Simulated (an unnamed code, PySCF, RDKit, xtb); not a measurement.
# CH4OS2W: ranking a sample of isomers, part 2 of 2

A sample of isomers of CH4OS2W is drawn. Aim: find which of them has the lowest free energy at 298.15 K, then its properties. The sample is small against all isomers, and the most stable one of this formula need not be in it. One structure proposed beforehand is put among the starts (marked given), to see whether the search confirms or beats it.

xtb, the unnamed code and PySCF; isolated molecules. The steps go on from the part before.

## Step 12: The ranking

Energies in kcal/mol from c033; G adds the thermal terms to the CCSD(T)/def2-SVP + MP2/def2-TZVPP - MP2/def2-SVP energy. The columns left of the relaxed level are at the tight-binding geometries.

```tsv
label	SMILES	spin	r2SCAN-D4/def2-SVP	PBE0-D4/def2-SVP	HF/def2-SVP	MP2/def2-SVP	CCSD(T)/def2-SVP + MP2/def2-TZVPP - MP2/def2-SVP	G	share at equilibrium	T1
c033	[CH3][W]([OH])(=[S])=[S]	singlet	0.0	0.0	0.0	0.0	0.0	0.0	95.4 %	0.022
c541	[CH3][W]([O])([S])[SH] ‡	singlet	0.4	5.4	10.3	2.2	4.1	1.8	4.6 %	0.022
c033t	[CH3][W]([OH])(=[S])=[S]	triplet	55.0	48.4	28.3	73.6	53.0	52.8	< 0.1 %	0.030
```

‡ marks the bonded skeleton alone, with all bonds drawn single: no Lewis structure was assigned that passes a check against the bond lengths.

Lowest found: c033, `[CH3][W]([OH])(=[S])=[S]`, a singlet. Bond lengths: C1–W5 2.094 Å, O2–W5 1.870 Å, S3–W5 2.127 Å, S4–W5 2.130 Å, C1–H6 1.103 Å, C1–H7 1.103 Å, C1–H8 1.101 Å, O2–H9 0.965 Å. Some angles: C1–W5–O2 108.1°, C1–W5–S3 104.8°, C1–W5–S4 104.3°, O2–W5–S3 114.8°, O2–W5–S4 113.1°, S3–W5–S4 110.8°, W5–C1–H6 108.6°, W5–C1–H7 109.2°, W5–C1–H8 111.7°, W5–O2–H9 128.5°.

```xyz
9

C    -1.2989   -0.0381    0.1389
O     1.6635   -0.6957    1.1916
S     1.0965   -0.5843   -2.1292
S     1.0583    2.3049   -0.1468
W     0.7573    0.1966   -0.1795
H    -1.5498    0.3671    1.1339
H    -1.5517   -1.1111    0.0989
H    -1.8915    0.4952   -0.6202
H     2.2022   -1.4940    1.1351
```

## Step 13: Density, orbitals and dipole (PBE0/def2-TZVPD)

Input file input.yaml:

```yaml
crystal:
  periodic: [false, false, false]
  atoms:
    - symbol: C
      position_ang: [-1.298926, -0.038101, 0.138851]
    - symbol: O
      position_ang: [1.663469, -0.695705, 1.191614]
    - symbol: S
      position_ang: [1.096491, -0.584321, -2.129224]
    - symbol: S
      position_ang: [1.058254, 2.304914, -0.146780]
    - symbol: W
      position_ang: [0.757345, 0.196572, -0.179496]
    - symbol: H
      position_ang: [-1.549782, 0.367114, 1.133908]
    - symbol: H
      position_ang: [-1.551744, -1.111149, 0.098881]
    - symbol: H
      position_ang: [-1.891494, 0.495172, -0.620183]
    - symbol: H
      position_ang: [2.202242, -1.494036, 1.135108]
basis:
  gaussian:
    orbitals: def2-TZVPD
hamiltonian:
  xc: {name: PBE0}
output:
  forces: true
  orbitals: {seedname: orbitals}
```

On the command line:

```
$ dft run input.yaml --threads 2 --pin off --max-ram 5220MiB --events-out events.jsonl --progress --plain --runs-dir runs
```

Output (excerpt; [...] marks lines left out):

```text
Warning: RAYON_NUM_THREADS=2 ignored (pool sized by the plan → 2); use --threads N
Functional definition: PBE0
  name "PBE0"
[...]
1608 factors; their error is unknown
[...]
mean field -26640.84412984 eV, -979.0329639588 hartree, gradient 8.9e-6 eV, S^2 0.000000; 0 other end points of the search recorded, 0 dependent functions left out
[...]
reference -26640.84418709 eV, -979.0329660629 hartree; 32, 32 occupied and 216, 216 virtual orbitals, 1608 factors
Total energy: -26640.84418709 eV, -979.0329660629 hartree
Atom 0 at    -1.298926    -0.038101     0.138851 Å, force    -0.321709    -0.057669     0.063547 eV/Å
Atom 1 at     1.663469    -0.695705     1.191614 Å, force     0.059441    -0.067599    -0.013182 eV/Å
Atom 2 at     1.096491    -0.584321    -2.129224 Å, force    -0.026956     0.056339     0.213876 eV/Å
Atom 3 at     1.058254     2.304914    -0.146780 Å, force    -0.007176    -0.183977     0.037197 eV/Å
Atom 4 at     0.757345     0.196572    -0.179496 Å, force     0.169971     0.068099    -0.228539 eV/Å
Atom 5 at    -1.549782     0.367114     1.133908 Å, force     0.049434    -0.104465    -0.246187 eV/Å
Atom 6 at    -1.551744    -1.111149     0.098881 Å, force     0.048156     0.270643     0.015944 eV/Å
Atom 7 at    -1.891494     0.495172    -0.620183 Å, force     0.168117    -0.145450     0.206919 eV/Å
Atom 8 at     2.202242    -1.494036     1.135108 Å, force    -0.139279     0.164078    -0.049575 eV/Å
Dipole moment:    -0.119217    -0.526735     0.344622 e Å
```

Wall time 17 s (2 threads of Arm Neoverse V1, shared host); peak memory 0.85 GiB.

## Step 14: Electronic excitations (TD-CAM-B3LYP/def2-SVPD)

An in-house driver calls PySCF's response routines at TD-CAM-B3LYP/def2-SVPD; it has no typed input.

Output:

```text
coarse grid: 41816 points
cycle   1  E = -978.7882976770  dE = -1.259e+01  |g| = 8.508e-01  |ddm| = 8.325e+00
cycle   2  E = -978.6321037950  dE =  1.562e-01  |g| = 1.262e+00  |ddm| = 2.094e+00
cycle   3  E = -978.9195820555  dE = -2.875e-01  |g| = 3.020e-01  |ddm| = 1.192e+00
cycle   4  E = -978.9382559838  dE = -1.867e-02  |g| = 1.226e-01  |ddm| = 5.157e-01
cycle   5  E = -978.9416379221  dE = -3.382e-03  |g| = 5.090e-02  |ddm| = 1.659e-01
cycle   6  E = -978.9422482127  dE = -6.103e-04  |g| = 7.569e-03  |ddm| = 5.600e-02
cycle   7  E = -978.9422637632  dE = -1.555e-05  |g| = 2.914e-03  |ddm| = 1.298e-02
cycle   8  E = -978.9422665339  dE = -2.771e-06  |g| = 1.034e-03  |ddm| = 6.188e-03
final grid: 82992 points
cycle   9  E = -978.9423585706  dE = -1.434e-07  |g| = 1.218e-03  |ddm| = 3.900e-03
cycle  10  E = -978.9423580296  dE =  5.410e-07  |g| = 1.937e-03  |ddm| = 3.871e-03
cycle  11  E = -978.9423589304  dE = -9.008e-07  |g| = 5.313e-04  |ddm| = 2.469e-03
cycle  12  E = -978.9423590036  dE = -7.318e-08  |g| = 7.791e-05  |ddm| = 6.166e-04
cycle  13  E = -978.9423590097  dE = -6.075e-09  |g| = 5.644e-05  |ddm| = 2.544e-04
cycle  14  E = -978.9423590124  dE = -2.709e-09  |g| = 2.082e-05  |ddm| = 2.153e-04
cycle  15  E = -978.9423590126  dE = -2.030e-10  |g| = 4.696e-06  |ddm| = 4.403e-05
converged SCF energy = -978.9423590126

Static polarisability (au): isotropic 101.851, principal 84.691 96.920 123.941

Singlet excitations
state   eV       nm        f      main configurations
  1   2.9872    415.1   0.00139   H->L 0.81, H->L+1 0.15
  2   3.3124    374.3   0.00987   H->L+1 0.74, H->L 0.12, H-1->L 0.09
  3   3.9175    316.5   0.00647   H-1->L+1 0.66, H-1->L 0.27
  4   4.2183    293.9   0.00650   H-2->L 0.49, H-2->L+1 0.17
  5   4.2613    291.0   0.01803   H-1->L 0.43, H-1->L+1 0.18, H->L+3 0.15
  6   4.3948    282.1   0.00100   H-2->L+1 0.41, H->L+2 0.33, H-3->L 0.13
  7   4.5358    273.3   0.00084   H-3->L+1 0.36, H-3->L 0.30, H->L+2 0.09
  8   4.6597    266.1   0.01010   H->L+2 0.36, H-3->L+1 0.28, H-2->L 0.11

Triplet excitations (Tamm-Dancoff, eV): 2.7131 2.8489 3.2292
```

The roots found:

```tsv
excited state	energy (eV)	strength
1	2.987	0.0014
2	3.312	0.0099
3	3.917	0.0065
4	4.218	0.0065
5	4.261	0.0180
6	4.395	0.0010
7	4.536	0.0008
8	4.660	0.0101
```

## Step 15: The cation at the same geometry (PBE0/def2-TZVPD)

Input file input.yaml:

```yaml
crystal:
  periodic: [false, false, false]
  atoms:
    - {symbol: C, position_ang: [-1.298926, -0.038101, 0.138851]}
    - {symbol: O, position_ang: [1.663469, -0.695705, 1.191614]}
    - {symbol: S, position_ang: [1.096491, -0.584321, -2.129224]}
    - {symbol: S, position_ang: [1.058254, 2.304914, -0.146780]}
    - {symbol: W, position_ang: [0.757345, 0.196572, -0.179496]}
    - {symbol: H, position_ang: [-1.549782, 0.367114, 1.133908]}
    - {symbol: H, position_ang: [-1.551744, -1.111149, 0.098881]}
    - {symbol: H, position_ang: [-1.891494, 0.495172, -0.620183]}
    - {symbol: H, position_ang: [2.202242, -1.494036, 1.135108]}
basis:
  gaussian: {orbitals: def2-TZVPD}
magnetization: {spin_polarized: true, initial_magnetization: 1}
hamiltonian: {xc: pbe0}
total_charge: 1
```

On the command line:

```
$ dft run input.yaml --threads 2 --pin off --max-ram 5220MiB --events-out events.jsonl --progress --plain --runs-dir runs
```

Output:

```text
Warning: RAYON_NUM_THREADS=2 ignored (pool sized by the plan → 2); use --threads N
[... 2 set-up lines as earlier in the session ...]
  parameter a = 0.25
  parameter kappa = 0.804
  parameter beta = 0.06672455060314922
  exchange = (1 - a)*pbe_x(kappa = kappa, mu = beta*pi^2/3) + a*exact_x
  correlation = pbe_c(beta = beta)
1608 factors; their error is unknown
mean field evaluation 1: about -26614.2185 eV, gradient 6.6e1 eV
mean field evaluation 2: about -26512.2460 eV, gradient 1.5e2 eV
mean field evaluation 4: about -26631.0232 eV, gradient 1.3e1 eV
mean field evaluation 8: about -26631.7876 eV, gradient 6.7e-1 eV
mean field evaluation 16: about -26631.8592 eV, gradient 9.0e-3 eV
mean field evaluation 32: about -26631.8592 eV, gradient 3.6e-5 eV
mean field -26631.85920267 eV, -978.7027739756 hartree, gradient 3.6e-5 eV, S^2 0.796671; 6 other end points of the search recorded, 0 dependent functions left out
reference -26631.85924879 eV, -978.7027756704 hartree; 32, 31 occupied and 216, 217 virtual orbitals, 1608 factors
Total energy: -26631.85924879 eV, -978.7027756704 hartree
```

Run time: 46 s. Hardware: 2 threads of Arm Neoverse V1, shared host; peak memory 1 GiB.

Difference from the parent: 8.98 eV.

## Step 16: The anion at the same geometry (PBE0/def2-TZVPD)

input.yaml: that of step 15 with these lines changed.

```diff
@@ -1 +1,4 @@
+basis:
+  gaussian:
+    orbitals: def2-TZVPD
 crystal:
@@ -12,6 +15,9 @@
     - {symbol: H, position_ang: [2.202242, -1.494036, 1.135108]}
-basis:
-  gaussian: {orbitals: def2-TZVPD}
-magnetization: {spin_polarized: true, initial_magnetization: 1}
-hamiltonian: {xc: pbe0}
-total_charge: 1
+total_charge: -1
+magnetization:
+  spin_polarized: true
+  initial_magnetization: 1
+hamiltonian:
+  xc: pbe0
+scf:
+  lower_state_search: "off"
```

On the command line:

```
$ dft run input.yaml --threads 2 --pin off --max-ram 5220MiB --events-out events.jsonl --progress --plain --runs-dir runs
```

Output (excerpt; [...] marks lines left out):

```text
Warning: RAYON_NUM_THREADS=2 ignored (pool sized by the plan → 2); use --threads N
[... 2 set-up lines as earlier in the session ...]
[...]
1608 factors; their error is unknown
[...]
mean field -26641.89774335 eV, -979.0716835413 hartree, gradient 2.7e-6 eV, S^2 0.756493; 0 other end points of the search recorded, 0 dependent functions left out
reference -26641.89779670 eV, -979.0716855017 hartree; 33, 32 occupied and 215, 216 virtual orbitals, 1608 factors
Total energy: -26641.89779670 eV, -979.0716855017 hartree
Checks for a lower state left out: stability, starts, cluster_reference, orbital_swaps, neighbouring_geometries, increment
```

Run time: 26 s. Hardware: 2 threads of Arm Neoverse V1, shared host; peak memory 1 GiB.

Parent less the species with the added electron: 1.05 eV.

## Step 17: The triplet at the same geometry (PBE0/def2-TZVPD)

input.yaml: that of step 16 with these lines changed.

```diff
@@ -1,4 +1 @@
-basis:
-  gaussian:
-    orbitals: def2-TZVPD
 crystal:
@@ -15,9 +12,5 @@
     - {symbol: H, position_ang: [2.202242, -1.494036, 1.135108]}
-total_charge: -1
-magnetization:
-  spin_polarized: true
-  initial_magnetization: 1
-hamiltonian:
-  xc: pbe0
-scf:
-  lower_state_search: "off"
+basis:
+  gaussian: {orbitals: def2-TZVPD}
+magnetization: {spin_polarized: true, initial_magnetization: 2}
+hamiltonian: {xc: {name: PBE0}}
```

On the command line:

```
$ dft run input.yaml --threads 2 --pin off --max-ram 5220MiB --events-out events.jsonl --progress --plain --runs-dir runs
```

Output (excerpt; [...] marks lines left out):

```text
Warning: RAYON_NUM_THREADS=2 ignored (pool sized by the plan → 2); use --threads N
[... 7 set-up lines as earlier in the session ...]
1608 factors; their error is unknown
mean field evaluation 1: about -26627.5095 eV, gradient 5.2e1 eV
mean field evaluation 2: about -26582.7947 eV, gradient 1.1e2 eV
mean field evaluation 4: about -26637.3066 eV, gradient 1.3e1 eV
mean field evaluation 8: about -26638.1420 eV, gradient 5.9e-1 eV
mean field evaluation 16: about -26638.1645 eV, gradient 1.3e-1 eV
mean field evaluation 32: about -26638.2468 eV, gradient 7.7e-6 eV
mean field -26638.24676903 eV, -978.9375127098 hartree, gradient 7.7e-6 eV, S^2 2.019846; 6 other end points of the search recorded, 0 dependent functions left out
reference -26638.24682919 eV, -978.9375149206 hartree; 33, 31 occupied and 215, 217 virtual orbitals, 1608 factors
Total energy: -26638.24682919 eV, -978.9375149206 hartree
```

Wall time 1.7 min (2 threads of Arm Neoverse V1, shared host); peak memory 1.5 GiB.

It lies 2.60 eV above the singlet.

## Step 18: What came out

What follows sums up all 2 parts.

| quantity | value |
| --- | --- |
| lowest structure found | [CH3][W]([OH])(=[S])=[S], singlet |
| next finalist | [CH3][W]([O])([S])[SH] ‡, singlet, 1.8 kcal/mol higher in G |
| share at equilibrium, among the finalists | 95.4 % |
| funnel | 10 starts, 5 minima at GFN2-xTB, 7 screening runs, 3 relaxed, 3 ranked |
| dipole moment (PBE0/def2-TZVPD) | 3.08 D |
| HOMO energy (PBE0/def2-TZVPD) | -7.19 eV |
| LUMO energy (PBE0/def2-TZVPD) | -2.62 eV |
| HOMO–LUMO gap (PBE0/def2-TZVPD) | 4.58 eV |
| lowest excitation (TD-CAM-B3LYP/def2-SVPD) | 2.99 eV (f = 0.001) |
| strongest of the states computed, same level | 4.26 eV (f = 0.018) |
| lowest triplet excitation, same level, Tamm-Dancoff | 2.71 eV |
| vertical ionisation energy | 8.98 eV |
| vertical electron affinity | 1.05 eV |
| vertical triplet less singlet | +2.60 eV |

**Reading.** The search ends on `[CH3][W]([OH])(=[S])=[S]`. The margin, 1.8 kcal/mol, is modest. r2SCAN-D4/def2-SVP, PBE0-D4/def2-SVP, HF/def2-SVP and MP2/def2-SVP already put its bonding pattern lowest among the structures in one piece. A large T1 diagnostic among the finalists warns that one reference determinant may not suffice. It concerns: the winner; the finalist [CH3][W]([O])([S])[SH] ‡ (singlet). Spin-orbit coupling, which matters for elements this heavy, is left out. The structure proposed beforehand is the winner. The search is not exhaustive (a finite list of starts, one conformer a finalist), so a lower isomer can't be ruled out. Only 1 drawn pattern was tried, so whole families of isomers are missing, and the result ranks this sample alone. The lowest isomer need not be the one that is made and kept in a bottle, which depends on barriers.

‡ marks the bonded skeleton alone, with all bonds drawn single: no Lewis structure was assigned that passes a check against the bond lengths.
